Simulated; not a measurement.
**TbAuO3: what a guessed cell relaxes into**

Aim: relax a trial structure of TbAuO3 and see where it ends.

Computed with an electronic-structure code (DFT PBE, scalar-relativistic, plane waves, PAW; 4f electrons in the core of a trivalent norm-conserving potential, unless a step's input says otherwise).

### 1 The starting structure

Symmetry: P4/mmm, No. 123, tetragonal system. The conventional cell has a = 3.863 Å, b = 3.863 Å, c = 4.019 Å, α = 90.00°, β = 90.00°, γ = 90.00°. Around Tb (site symmetry 4/mmm) lie 12 O at 2.73 to 2.79 Å. Around Au (site symmetry 4/mmm) lie 6 O at 1.93 to 2.01 Å. Around O (site symmetry 4/mmm) lie 2 Au at 2.01 Å and 4 Tb at 2.73 Å. O (site symmetry mmm) has 2 Au at 1.93 Å and 4 Tb at 2.79 Å in its first shell of neighbours.

Coordinates:

```
Tb Au O
1.0
     3.86327    0.00000    0.00000
     0.00000    3.86327    0.00000
     0.00000    0.00000    4.01866
Tb Au O
1 1 3
Direct
  0.50000 0.50000 0.50000
  0.00000 0.00000 0.00000
  0.00000 0.00000 0.50000
  0.50000 0.00000 0.00000
  0.00000 0.50000 0.00000
```

A structure generator made this guess: species swapped into a database cell of LaCuO3 (P4/mmm, No. 123), with Tb on the La sites and Au on the Cu sites. Lengths come from tabulated atomic sizes and are only a guess.

### 2 A first look at the guess

File input.yaml:

```yaml
crystal:
  lattice:
    - [3.86327239, 0.0, 0.0]
    - [0.0, 3.86327239, 0.0]
    - [0.0, 0.0, 4.01866436]
  atoms:
    - { symbol: Tb, position: [0.5, 0.5, 0.5] }
    - { symbol: Au, position: [0.0, 0.0, 0.0] }
    - { symbol: O, position: [0.0, 0.0, 0.5] }
    - { symbol: O, position: [0.5, 0.0, 0.0] }
    - { symbol: O, position: [0.0, 0.5, 0.0] }
basis:
  ecutwfc: 690
kpoints:
  mp_grid: { grid: [4, 4, 4] }
hamiltonian:
  xc: pbe
  pseudopotentials:
    kind: paw
    paw: { Tb: "pseudopotentials/pbe/nc/lanthanide_3plus/Tb.nc.paw" }
scf:
  occupations: { method: gaussian, width: 0.1 }
  lower_state_search: "off"
output:
  forces: true
  stress: true
  eigenvalues: true
```

Command:

```
$ dft run input.yaml --threads 1 --pin off --max-ram 2560MiB --backend cpu --events-out ev --progress --plain --runs-dir out
```

The log of the run (excerpt; [...] marks lines left out):

```text
[...]
SCF converged after 10 iterations
Free energy (F): -16009.075913 eV
[...]
E sigma→0 (E₀):  -16009.066560 eV
Entropy (-TS):   -0.018707 eV (-3.741 meV/atom)
Fermi energy:    16.831623 eV
[...]
--- Forces (eV/Å), atoms counted from 1 ---
  atom   1  Tb     0.00000000    -0.00000000     0.00000000
  atom   2  Au    -0.00000000     0.00000000     0.00000000
  atom   3  O     -0.00000000     0.00000000     0.00000000
  atom   4  O      0.00000000     0.00000000     0.00000000
  atom   5  O      0.00000000     0.00000000     0.00000000
[...]
--- Stress (GPa, compression-positive) ---
       32.187866       0.000000       0.000000
        0.000000      32.187866       0.000000
        0.000000       0.000000      29.820579
  P = ⅓ Tr σ = 31.3988 GPa (313.988 kbar)
--- Band table (eV; the first three rows and the last of 18) ---
[...]
```

Wall time 5.5 s (1 thread of Arm Neoverse V1, shared host); peak memory 0.3 GiB.

The probe gives pressure 31.4 GPa, largest force 0.00 eV/Å, gap on this mesh none (metal). A cheap, loose relaxation comes first.

### 3 Spin check on a coarse mesh

Edit input.yaml of step 2 so:

```diff
@@ -7,3 +7,3 @@
     - { symbol: Tb, position: [0.5, 0.5, 0.5] }
-    - { symbol: Au, position: [0.0, 0.0, 0.0] }
+    - { symbol: Au, position: [0.0, 0.0, 0.0], spin: 1.0 }
     - { symbol: O, position: [0.0, 0.0, 0.5] }
@@ -27 +27,4 @@
   eigenvalues: true
+  populations: true
+magnetization:
+  spin_polarized: true
```

Command:

```
$ dft run input.yaml --threads 1 --pin off --max-ram 2560MiB --backend cpu --events-out ev --progress --plain --runs-dir out
```

The log of the run (excerpt; [...] marks lines left out):

```text
[...]
SCF converged after 18 iterations
Magnetization: 0.2606 μB (24.1303 up, 23.8697 down)
Absolute magnetization: 0.2737 μB (∫|ρ↑−ρ↓|, with the PAW one-centre terms)
Spin contamination: 0.0102 ħ² per cell (⟨S²⟩ above its minimum at these occupations)
[...]
        0.000000      32.357381       0.000000
        0.000000       0.000000      29.318376
  P = ⅓ Tr σ = 31.3444 GPa (313.444 kbar)
--- Band table (eV; the first three rows and the last of 36) ---
[...]
--- Löwdin populations: 5 sites ---
  site symbol       q [e]    m [muB]
     0     Tb      9.9287    -0.0057
     1     Au     17.4570     0.1185
     2      O      6.7996     0.0955
     3      O      6.7848     0.0245
     4      O      6.7848     0.0245
  spilling = 0.005108 (of n_electrons = 48.000000)
```

Run time: 19 s. Hardware: 1 thread of Arm Neoverse V1, shared host; peak memory 0.37 GiB.

Site by site:

| atom | moment in the atom's sphere (μB) | Löwdin electrons |
| --- | --- | --- |
| Tb1 | 0.00 | 9.93 |
| Au2 | 0.11 | 17.46 |
| O3 | 0.08 | 6.80 |
| O4 | 0.02 | 6.78 |
| O5 | 0.02 | 6.78 |

The Löwdin counts miss 0.25 of the 48 electrons, which the atomic orbitals do not span, so they are no charges.

The same cell is solved with trial moments on Au. The largest site moment that stays is 0.11 μB and the cell's total 0.26 μB. The workflow keeps spin only above 0.25 μB on a site, so the next run goes without spin.

(Part 1 of 4 ends here.)
